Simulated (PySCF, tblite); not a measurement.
# BH₄MoO₇ radical, an adsorbate on a surface model (molybdenum oxide monomer): infrared bands and interaction energy, part 2 of 4

tblite 0.8.0 and PySCF 2.14.0. Atoms count from 0, parts from 1. Earlier steps stand in the parts before.

### 5 Counterpoise and decomposition: PBE0-D3(BJ)/def2-SVPD

Job settings and geometry (Å):

```
{"job": {"kind": "inter", "xc": "PBE0", "basis": "def2-SVPD", "disp": "d3bj", "pairs": false}, "charge": 0, "multiplicity": 2, "parts": [{"atoms": "0-10", "charge": 0, "multiplicity": 1}, {"atoms": "11-12", "charge": 0, "multiplicity": 2}]}
O     -1.520195    -1.096295     2.300194
Mo    -1.263503     0.399244     1.227371
O     -2.727990     0.965218     0.695348
O     -0.041435     1.778755     1.109368
O     -0.461062    -0.364806    -0.253236
B      0.716744    -0.314712    -1.000844
O      0.881237    -1.263109    -1.947253
O      1.641481     0.646221    -0.770537
H     -1.157682    -1.229913     3.185674
H      1.715410    -1.153375    -2.414759
H      1.383800     1.246338    -0.051482
O     -0.998718     1.290428     2.991341
H     -1.001127     2.259601     2.976608
```

Method: PBE0-D3(BJ)/def2-SVPD interaction energy, counterpoise and uncorrected, gas phase.

Log:

```text
part 1, own basis, geometry of the cluster
coarse grid: 51848 points
cycle   1  E = -544.9253964434  dE = -6.563e+00  |g| = 1.900e+00  |ddm| = 5.527e+00
cycle   2  E = -536.6700793751  dE =  8.255e+00  |g| = 5.850e+00  |ddm| = 7.098e+00
cycle   3  E = -545.1471176357  dE = -8.477e+00  |g| = 1.482e+00  |ddm| = 6.512e+00
cycle   4  E = -545.5822947496  dE = -4.352e-01  |g| = 5.000e-01  |ddm| = 1.722e+00
cycle   5  E = -545.6037310361  dE = -2.144e-02  |g| = 3.639e-01  |ddm| = 7.626e-01
cycle   6  E = -545.6230454126  dE = -1.931e-02  |g| = 1.967e-01  |ddm| = 4.159e-01
cycle   7  E = -545.6304461461  dE = -7.401e-03  |g| = 6.364e-02  |ddm| = 1.571e-01
cycle   8  E = -545.6310713975  dE = -6.253e-04  |g| = 3.346e-02  |ddm| = 5.193e-02
cycle   9  E = -545.6312769665  dE = -2.056e-04  |g| = 9.602e-03  |ddm| = 2.573e-02
cycle  10  E = -545.6312867060  dE = -9.740e-06  |g| = 6.723e-03  |ddm| = 1.364e-02
cycle  11  E = -545.6312948981  dE = -8.192e-06  |g| = 1.402e-03  |ddm| = 5.735e-03
final grid: 108976 points
cycle  12  E = -545.6314895726  dE =  2.326e-06  |g| = 3.798e-03  |ddm| = 1.481e-02
cycle  13  E = -545.6314527001  dE =  3.687e-05  |g| = 1.400e-02  |ddm| = 1.391e-02
cycle  14  E = -545.6314921457  dE = -3.945e-05  |g| = 1.386e-03  |ddm| = 1.116e-02
cycle  15  E = -545.6314925241  dE = -3.784e-07  |g| = 2.695e-04  |ddm| = 1.341e-03
cycle  16  E = -545.6314925371  dE = -1.295e-08  |g| = 7.023e-05  |ddm| = 2.589e-04
cycle  17  E = -545.6314925378  dE = -7.913e-10  |g| = 3.158e-05  |ddm| = 7.490e-05
converged SCF energy = -545.6314925378

part 2, own basis, geometry of the cluster
coarse grid: 1712 points
cycle   1  E = -75.5692961706  dE = -1.206e-01  |g| = 1.865e-01  |ddm| = 8.545e-01
cycle   2  E = -75.5704703656  dE = -1.174e-03  |g| = 1.912e-01  |ddm| = 2.634e-01
cycle   3  E = -75.5851836029  dE = -1.471e-02  |g| = 2.271e-02  |ddm| = 1.369e-01
cycle   4  E = -75.5854104386  dE = -2.268e-04  |g| = 4.291e-03  |ddm| = 1.701e-02
cycle   5  E = -75.5854228658  dE = -1.243e-05  |g| = 8.277e-04  |ddm| = 4.255e-03
cycle   6  E = -75.5854238814  dE = -1.016e-06  |g| = 1.627e-04  |ddm| = 1.575e-03
final grid: 16584 points
cycle   7  E = -75.6009289310  dE = -5.687e-06  |g| = 1.679e-03  |ddm| = 6.331e-03
cycle   8  E = -75.6009286313  dE =  2.996e-07  |g| = 1.925e-03  |ddm| = 2.393e-03
cycle   9  E = -75.6009301122  dE = -1.481e-06  |g| = 8.281e-05  |ddm| = 1.258e-03
cycle  10  E = -75.6009301208  dE = -8.600e-09  |g| = 2.284e-05  |ddm| = 1.359e-04
cycle  11  E = -75.6009301216  dE = -8.117e-10  |g| = 6.128e-06  |ddm| = 4.660e-05
converged SCF energy = -75.6009301216

part 1, own basis, relaxed alone
coarse grid: 51848 points
cycle   1  E = -545.0710267436  dE = -6.613e+00  |g| = 1.798e+00  |ddm| = 5.636e+00
cycle   2  E = -540.4752072779  dE =  4.596e+00  |g| = 5.091e+00  |ddm| = 5.593e+00
cycle   3  E = -545.3836384511  dE = -4.908e+00  |g| = 1.190e+00  |ddm| = 4.946e+00
cycle   4  E = -545.6502654827  dE = -2.666e-01  |g| = 3.738e-01  |ddm| = 1.245e+00
cycle   5  E = -545.6707624129  dE = -2.050e-02  |g| = 1.659e-01  |ddm| = 5.210e-01
cycle   6  E = -545.6765576069  dE = -5.795e-03  |g| = 3.800e-02  |ddm| = 2.318e-01
cycle   7  E = -545.6767887190  dE = -2.311e-04  |g| = 1.743e-02  |ddm| = 3.938e-02
cycle   8  E = -545.6768215339  dE = -3.281e-05  |g| = 1.190e-02  |ddm| = 1.808e-02
cycle   9  E = -545.6768493010  dE = -2.777e-05  |g| = 1.589e-03  |ddm| = 9.446e-03
cycle  10  E = -545.6768497770  dE = -4.759e-07  |g| = 5.263e-04  |ddm| = 2.471e-03
final grid: 108976 points
cycle  11  E = -545.6769088521  dE =  1.915e-07  |g| = 1.226e-03  |ddm| = 4.712e-03
cycle  12  E = -545.6769061413  dE =  2.711e-06  |g| = 3.962e-03  |ddm| = 3.929e-03
cycle  13  E = -545.6769091247  dE = -2.983e-06  |g| = 2.818e-04  |ddm| = 3.023e-03
cycle  14  E = -545.6769091388  dE = -1.411e-08  |g| = 5.502e-05  |ddm| = 2.543e-04
cycle  15  E = -545.6769091394  dE = -5.884e-10  |g| = 1.634e-05  |ddm| = 7.073e-05
converged SCF energy = -545.6769091394

part 2, own basis, relaxed alone
coarse grid: 1712 points
cycle   1  E = -75.5692398658  dE = -1.250e-01  |g| = 1.865e-01  |ddm| = 8.513e-01
cycle   2  E = -75.5702879412  dE = -1.048e-03  |g| = 1.925e-01  |ddm| = 2.647e-01
cycle   3  E = -75.5852413551  dE = -1.495e-02  |g| = 2.292e-02  |ddm| = 1.378e-01
cycle   4  E = -75.5854727158  dE = -2.314e-04  |g| = 4.335e-03  |ddm| = 1.716e-02
cycle   5  E = -75.5854855426  dE = -1.283e-05  |g| = 8.478e-04  |ddm| = 4.326e-03
cycle   6  E = -75.5854866362  dE = -1.094e-06  |g| = 1.739e-04  |ddm| = 1.636e-03
final grid: 16584 points
cycle   7  E = -75.6009484570  dE = -5.610e-06  |g| = 1.738e-03  |ddm| = 6.322e-03
cycle   8  E = -75.6009481033  dE =  3.537e-07  |g| = 2.009e-03  |ddm| = 2.488e-03
cycle   9  E = -75.6009497201  dE = -1.617e-06  |g| = 8.306e-05  |ddm| = 1.312e-03
cycle  10  E = -75.6009497289  dE = -8.877e-09  |g| = 2.274e-05  |ddm| = 1.378e-04
cycle  11  E = -75.6009497298  dE = -8.726e-10  |g| = 5.652e-06  |ddm| = 4.974e-05
converged SCF energy = -75.6009497298

cluster
final grid: 125560 points
cycle   1  E = -621.2066184506  dE = -9.133e-02  |g| = 3.359e-01  |ddm| = 1.631e+00
cycle   2  E = -620.9288401044  dE =  2.778e-01  |g| = 8.781e-01  |ddm| = 1.104e+00
cycle   3  E = -621.2749151876  dE = -3.461e-01  |g| = 1.306e-01  |ddm| = 8.574e-01
cycle   4  E = -621.2872310998  dE = -1.232e-02  |g| = 7.711e-02  |ddm| = 2.359e-01
cycle   5  E = -621.2934662526  dE = -6.235e-03  |g| = 4.963e-02  |ddm| = 1.793e-01
cycle   6  E = -621.2966289175  dE = -3.163e-03  |g| = 1.917e-02  |ddm| = 1.435e-01
cycle   7  E = -621.2973161099  dE = -6.872e-04  |g| = 1.609e-02  |ddm| = 6.599e-02
cycle   8  E = -621.2975075951  dE = -1.915e-04  |g| = 1.448e-02  |ddm| = 3.055e-02
cycle   9  E = -621.2977616371  dE = -2.540e-04  |g| = 4.939e-03  |ddm| = 3.820e-02
cycle  10  E = -621.2978397005  dE = -7.806e-05  |g| = 3.507e-03  |ddm| = 2.266e-02
cycle  11  E = -621.2978796055  dE = -3.991e-05  |g| = 2.560e-03  |ddm| = 1.689e-02
cycle  12  E = -621.2978999650  dE = -2.036e-05  |g| = 1.738e-03  |ddm| = 1.302e-02
cycle  13  E = -621.2979093751  dE = -9.410e-06  |g| = 9.151e-04  |ddm| = 1.169e-02
cycle  14  E = -621.2979103598  dE = -9.847e-07  |g| = 8.256e-04  |ddm| = 3.810e-03
cycle  15  E = -621.2979107668  dE = -4.070e-07  |g| = 5.214e-04  |ddm| = 2.268e-03
cycle  16  E = -621.2979108877  dE = -1.210e-07  |g| = 1.701e-04  |ddm| = 7.202e-04
cycle  17  E = -621.2979108931  dE = -5.308e-09  |g| = 2.094e-04  |ddm| = 4.989e-04
cycle  18  E = -621.2979109094  dE = -1.637e-08  |g| = 6.504e-05  |ddm| = 2.474e-04
cycle  19  E = -621.2979109123  dE = -2.861e-09  |g| = 3.171e-05  |ddm| = 1.243e-04
cycle  20  E = -621.2979109130  dE = -6.908e-10  |g| = 2.722e-05  |ddm| = 6.305e-05
converged SCF energy = -621.2979109130

cluster again from atomic densities
coarse grid: 125560 points
cycle   1  E = -620.4982127304  dE = -6.455e+00  |g| = 1.320e+00  |ddm| = 4.298e+00
cycle   2  E = -612.4607959628  dE =  8.037e+00  |g| = 3.976e+00  |ddm| = 2.802e+01
cycle   3  E = -620.4911125164  dE = -8.030e+00  |g| = 1.265e+00  |ddm| = 2.781e+01
cycle   4  E = -621.1868641253  dE = -6.958e-01  |g| = 4.952e-01  |ddm| = 1.549e+00
cycle   5  E = -621.2524364963  dE = -6.557e-02  |g| = 3.282e-01  |ddm| = 7.377e-01
cycle   6  E = -621.2779505875  dE = -2.551e-02  |g| = 2.069e-01  |ddm| = 3.654e-01
cycle   7  E = -621.2942637349  dE = -1.631e-02  |g| = 7.622e-02  |ddm| = 1.906e-01
cycle   8  E = -621.2966304516  dE = -2.367e-03  |g| = 5.189e-02  |ddm| = 1.161e-01
cycle   9  E = -621.2976964418  dE = -1.066e-03  |g| = 1.578e-02  |ddm| = 5.285e-02
cycle  10  E = -621.2978486925  dE = -1.523e-04  |g| = 9.286e-03  |ddm| = 3.127e-02
cycle  11  E = -621.2978835642  dE = -3.487e-05  |g| = 4.837e-03  |ddm| = 1.138e-02
cycle  12  E = -621.2979001803  dE = -1.662e-05  |g| = 3.048e-03  |ddm| = 1.004e-02
cycle  13  E = -621.2979062753  dE = -6.095e-06  |g| = 1.916e-03  |ddm| = 5.164e-03
final grid: 125560 points
cycle  14  E = -621.2979026436  dE =  3.632e-06  |g| = 3.955e-03  |ddm| = 6.567e-03
cycle  15  E = -621.2978608487  dE =  4.179e-05  |g| = 1.101e-02  |ddm| = 1.334e-02
cycle  16  E = -621.2979096845  dE = -4.884e-05  |g| = 1.209e-03  |ddm| = 9.896e-03
cycle  17  E = -621.2979103061  dE = -6.216e-07  |g| = 4.864e-04  |ddm| = 1.239e-03
cycle  18  E = -621.2979105403  dE = -2.342e-07  |g| = 4.672e-04  |ddm| = 1.087e-03
cycle  19  E = -621.2979108153  dE = -2.750e-07  |g| = 2.416e-04  |ddm| = 1.639e-03
cycle  20  E = -621.2979108860  dE = -7.065e-08  |g| = 6.728e-05  |ddm| = 8.476e-04
cycle  21  E = -621.2979108976  dE = -1.169e-08  |g| = 5.597e-05  |ddm| = 2.555e-04
cycle  22  E = -621.2979109093  dE = -1.166e-08  |g| = 3.857e-05  |ddm| = 3.324e-04
cycle  23  E = -621.2979109109  dE = -1.547e-09  |g| = 3.270e-05  |ddm| = 8.702e-05
cycle  24  E = -621.2979109142  dE = -3.330e-09  |g| = 1.050e-05  |ddm| = 2.510e-04
cycle  25  E = -621.2979109143  dE = -1.487e-10  |g| = 5.893e-06  |ddm| = 4.886e-05
converged SCF energy = -621.2979109143

part 1 in the basis of the cluster
final grid: 125560 points
cycle   1  E = -545.6324363502  dE = -9.422e-04  |g| = 2.361e-03  |ddm| = 1.481e+00
cycle   2  E = -545.6324326334  dE =  3.717e-06  |g| = 5.176e-03  |ddm| = 6.039e-02
cycle   3  E = -545.6324375048  dE = -4.871e-06  |g| = 1.814e-03  |ddm| = 6.597e-03
cycle   4  E = -545.6324379173  dE = -4.125e-07  |g| = 1.036e-03  |ddm| = 2.581e-03
cycle   5  E = -545.6324381144  dE = -1.971e-07  |g| = 3.814e-04  |ddm| = 1.287e-03
cycle   6  E = -545.6324381382  dE = -2.382e-08  |g| = 1.734e-04  |ddm| = 4.369e-04
cycle   7  E = -545.6324381443  dE = -6.042e-09  |g| = 1.986e-05  |ddm| = 1.469e-04
cycle   8  E = -545.6324381443  dE = -6.253e-11  |g| = 9.106e-06  |ddm| = 2.748e-05
converged SCF energy = -545.6324381443

part 2 in the basis of the cluster
final grid: 125560 points
cycle   1  E = -75.6021888262  dE = -1.263e-03  |g| = 1.710e-03  |ddm| = 5.041e-01
cycle   2  E = -75.6021909126  dE = -2.086e-06  |g| = 1.819e-04  |ddm| = 2.193e-02
cycle   3  E = -75.6021909280  dE = -1.541e-08  |g| = 1.588e-04  |ddm| = 1.438e-03
cycle   4  E = -75.6021909408  dE = -1.285e-08  |g| = 3.792e-05  |ddm| = 1.613e-04
cycle   5  E = -75.6021909459  dE = -5.106e-09  |g| = 3.004e-05  |ddm| = 1.072e-04
cycle   6  E = -75.6021909516  dE = -5.623e-09  |g| = 2.971e-05  |ddm| = 1.182e-04
cycle   7  E = -75.6021909601  dE = -8.577e-09  |g| = 2.966e-05  |ddm| = 1.787e-04
cycle   8  E = -75.6021909711  dE = -1.097e-08  |g| = 2.966e-05  |ddm| = 2.283e-04
cycle   9  E = -75.6021909799  dE = -8.795e-09  |g| = 2.967e-05  |ddm| = 1.829e-04
cycle  10  E = -75.6021906115  dE =  3.684e-07  |g| = 3.004e-05  |ddm| = 7.758e-03
cycle  11  E = -75.6021908345  dE = -2.230e-07  |g| = 2.944e-05  |ddm| = 4.721e-03
cycle  12  E = -75.6021505625  dE =  4.027e-05  |g| = 7.926e-03  |ddm| = 2.355e-01
cycle  13  E = -75.6021734066  dE = -2.284e-05  |g| = 4.672e-03  |ddm| = 5.330e-02
cycle  14  E = -75.6021723636  dE =  1.043e-06  |g| = 4.864e-03  |ddm| = 3.411e-03
cycle  15  E = -75.6021731971  dE = -8.334e-07  |g| = 4.710e-03  |ddm| = 2.438e-03
cycle  16  E = -75.6021755736  dE = -2.377e-06  |g| = 4.242e-03  |ddm| = 6.988e-03
cycle  17  E = -75.6021802764  dE = -4.703e-06  |g| = 3.143e-03  |ddm| = 1.848e-02
cycle  18  E = -75.6021878319  dE = -7.556e-06  |g| = 2.096e-04  |ddm| = 8.765e-02
cycle  19  E = -75.6021827150  dE =  5.117e-06  |g| = 2.249e-03  |ddm| = 1.061e-01
cycle  20  E = -75.6021863290  dE = -3.614e-06  |g| = 3.250e-04  |ddm| = 5.510e-02
cycle  21  E = -75.6021848210  dE =  1.508e-06  |g| = 1.009e-03  |ddm| = 7.006e-02
cycle  22  E = -75.6021847267  dE =  9.435e-08  |g| = 1.017e-03  |ddm| = 1.614e-02
cycle  23  E = -75.6021841800  dE =  5.467e-07  |g| = 1.428e-03  |ddm| = 2.574e-03
cycle  24  E = -75.6021848947  dE = -7.147e-07  |g| = 8.195e-04  |ddm| = 1.261e-02
cycle  25  E = -75.6021849709  dE = -7.619e-08  |g| = 7.232e-04  |ddm| = 2.669e-03
cycle  26  E = -75.6021849445  dE =  2.640e-08  |g| = 7.485e-04  |ddm| = 3.097e-03
cycle  27  E = -75.6021852390  dE = -2.945e-07  |g| = 1.317e-04  |ddm| = 4.612e-03
cycle  28  E = -75.6021852428  dE = -3.775e-09  |g| = 4.293e-05  |ddm| = 6.153e-03
cycle  29  E = -75.6021852428  dE =  3.675e-11  |g| = 1.225e-05  |ddm| = 3.472e-03
converged SCF energy = -75.6021852428

Interaction energy (kcal/mol)
  counterpoise      -41.020
  uncorrected       -42.403
  dispersion part    -1.306
  deformation        28.180
  binding           -12.840

Decomposition of the uncorrected value (kcal/mol)
  electrostatic     -65.741
  Pauli             139.243
  orbital          -114.598
  dispersion         -1.306

Charge of each part in the cluster: 0.204 -0.204
```

Wall time 8.4 min (1 thread of Arm Neoverse N1, shared host); peak memory 0.74 GiB.

Contacts at this geometry (a selection, picked against the atoms' radii; other short pairs can be missing):

| atoms | distance (Å) | kind (by distance and angle) | angle (°) |
| --- | --- | --- | --- |
| Mo1···O11 | 1.99 | bonding distance | – |
| Mo1···H12 | 2.57 | inside the van der Waals sum | – |

The decomposition goes in steps from the parts' own densities: electrostatics between them unchanged, then the rise on making their orbitals orthogonal (called Pauli here; it holds the exchange-correlation between the parts too, so it can be small or negative at long range), then orbital relaxation, then the dispersion term. Charges of the parts share the cluster's density out in proportion to the parts' own densities.

The SCF energies in the log hold no dispersion term; the tabulated energies do.

The parts:

| part | SMILES | deformation (kcal/mol) | HOMO alone (eV) | charge in the cluster (e) |
| --- | --- | --- | --- | --- |
| 1 | [O]=[Mo](=[O])([OH])[O]B(O)O | 28.17 | -9.29 | 0.204 |
| 2 | [OH] | 0.01 | -9.27 | -0.204 |

The parts are deformed by 28.18 kcal/mol, far from their own shapes, so the interaction energy overstates the binding by that much, and the relaxed parts may be other isomers.

[end of part 2 of 4]
